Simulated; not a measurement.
**BiB: how the settings move a single-point run**

Aim: see which settings change the result for BiB, by how much, and at what cost. The cell is built on a prototype (h-MgO type) and needn't be the phase found in nature.

Computed with an electronic-structure code (reference: DFT, r2SCAN, plane waves, PAW, unless a step's input says otherwise).

1 further run of the same task is left out (it didn't finish).

## 1. The system as given

Symmetry: P6_3/mmc, No. 194, hexagonal system. Conventional cell: a = 4.161 Å, b = 4.161 Å, c = 5.589 Å, α = 90.00°, β = 90.00°, γ = 120.00°. Around B (site symmetry -6m2) lie 3 Bi at 2.40 Å. Around Bi (site symmetry -6m2) lie 3 B at 2.40 Å.

As a file:

```cif
data_structure
_symmetry_space_group_name_H-M 'P 1'
_symmetry_Int_Tables_number 1
_cell_length_a 4.1609
_cell_length_b 4.1609
_cell_length_c 5.5893
_cell_angle_alpha 90.000
_cell_angle_beta 90.000
_cell_angle_gamma 120.000
_cell_volume 83.80
loop_
_atom_site_label
_atom_site_type_symbol
_atom_site_fract_x
_atom_site_fract_y
_atom_site_fract_z
_atom_site_occupancy
B1 B 0.33333 0.66667 0.25000 1
B2 B 0.66667 0.33333 0.75000 1
Bi1 Bi 0.66667 0.33333 0.25000 1
Bi2 Bi 0.33333 0.66667 0.75000 1
```

## 2. Reference

input.yaml

```yaml
crystal:
  lattice:
    - [4.1609172227, 0.0, 0.0]
    - [-2.0804586113, 3.6034600179, 0.0]
    - [0.0, 0.0, 5.5892505505]
  atoms:
    - { symbol: B, position: [0.3333333333, 0.6666666667, 0.25] }
    - { symbol: B, position: [0.6666666667, 0.3333333333, 0.75] }
    - { symbol: Bi, position: [0.6666666667, 0.3333333333, 0.25] }
    - { symbol: Bi, position: [0.3333333333, 0.6666666667, 0.75] }
kpoints:
  mp_grid: { grid: [6, 6, 4] }
hamiltonian:
  xc: r2scan
scf:
  occupations: { method: fermi_dirac, width: 0.02 }
  n_extra_bands: 5
output:
  forces: true
  stress: true
  eigenvalues: true
```

Command:

```console
$ dft run input.yaml --threads 4 --pin off --max-ram 3686MiB --backend cpu --events-out ev --progress --plain --runs-dir out
```

## 3. The same system, input altered

input.yaml, as its differences from that of step 2:

```diff
@@ -17,2 +17,4 @@
   n_extra_bands: 5
+  convergence: { dr2_threshold: 0.0001 }
+  max_iter: 93
 output:
```

## 5. Changed: ecutwfc 300

input.yaml, as its differences from that of step 2:

```diff
@@ -21 +21,3 @@
   eigenvalues: true
+basis:
+  ecutwfc: 300
```

## 6. The same system, input altered

input.yaml, as its differences from that of step 2:

```diff
@@ -15,3 +15,3 @@
 scf:
-  occupations: { method: fermi_dirac, width: 0.02 }
+  occupations: { method: fixed }
   n_extra_bands: 5
```

## 8. The same system, input altered

input.yaml, as its differences from that of step 2:

```diff
@@ -17,2 +17,3 @@
   n_extra_bands: 5
+  max_iter: 88
 output:
@@ -21 +22,4 @@
   eigenvalues: true
+magnetization:
+  spin_polarized: true
+  initial_magnetization: 0.5
```

## 10. Changing settings: xc_grid 3

input.yaml, as its differences from that of step 2:

```diff
@@ -21 +21,3 @@
   eigenvalues: true
+basis:
+  xc_grid: 3
```

(Steps that only read results are left out.)

Before running it: what results should come out? Wanted: for each run, ending; energy change; pressure; gap; force.

**Answer**, as computed:

| run | ending | energy change | pressure (GPa) | gap (eV) | force (eV/Å) | cycles | time |
| --- | --- | --- | --- | --- | --- | --- | --- |
| reference | converged | 0 | 0.0 | 0.00 | 0.00 | 6 | 3.8 s |
| 1: dr2_threshold 0.0001 | converged | 0.0 meV/atom | 0.0 | 0.00 | 0.00 | 6 | 3.9 s |
| 2: ecutwfc 300 | converged | +70.1 meV/atom | 0.2 | 0.00 | 0.00 | 6 | 1.9 s |
| 3: occupations.method fixed, width left out | converged | +113.9 meV/atom (σ→0) | -0.3 | 0.00 | 0.00 | 6 | 4.1 s |
| 4: spin_polarized true, initial_magnetization 0.5 | converged | 0.0 meV/atom | 0.0 | 0.00 | 0.00 | 20 | 16 s |
| 5: xc_grid 3 | converged | 0.0 meV/atom | 0.0 | 0.00 | 0.00 | 6 | 3.6 s |

Residual by cycle in the longest SCF loop of each run; runs are numbered as in the table. The quantity is the density residual dr2, in eV.

```
cycle  reference   run 1   run 2   run 3    run 4   run 5
    1     0.0352  0.0352  0.0343  0.0319     2.99  0.0352
    3     3.2e-4  3.2e-4  1.1e-4  9.8e-4    0.498  3.2e-4
    4     3.2e-5  3.2e-5  6.7e-6  3.8e-5   0.0374  3.2e-5
    6     1.0e-8  1.0e-8  1.4e-8  2.5e-8  0.00267  1.0e-8
    8          -       -       -       -   2.8e-4       -
   10          -       -       -       -   6.1e-6       -
   11          -       -       -       -   8.7e-6       -
   13          -       -       -       -   3.6e-7       -
   15          -       -       -       -   8.6e-8       -
   17          -       -       -       -   7.0e-9       -
   18          -       -       -       -   1.5e-9       -
   20          -       -       -       -  5.7e-11       -
```

**Reading.** Run 3 forced a fixed filling on bands that overlap, as the log warns, so it is not on the ground state. Run 2 ran under the cutoff that the potentials recommend, as the log warns, so basis error is mixed into its values, and swamps them where the cutoff is far short. Of the variants the dearest is «spin_polarized true, initial_magnetization 0.5» (16 s), the cheapest «ecutwfc 300» (1.9 s), on a shared host.

Time and hardware: 7 timed runs behind this (inputs of 4 atoms; 1 unconverged or failed) lasted 1.9 to 66 s of wall time each (median 3.9 s), on 4 threads of Arm Neoverse N1. Among them: r2SCAN single point, 3.8 s. The machines were shared, and the program was a development build.
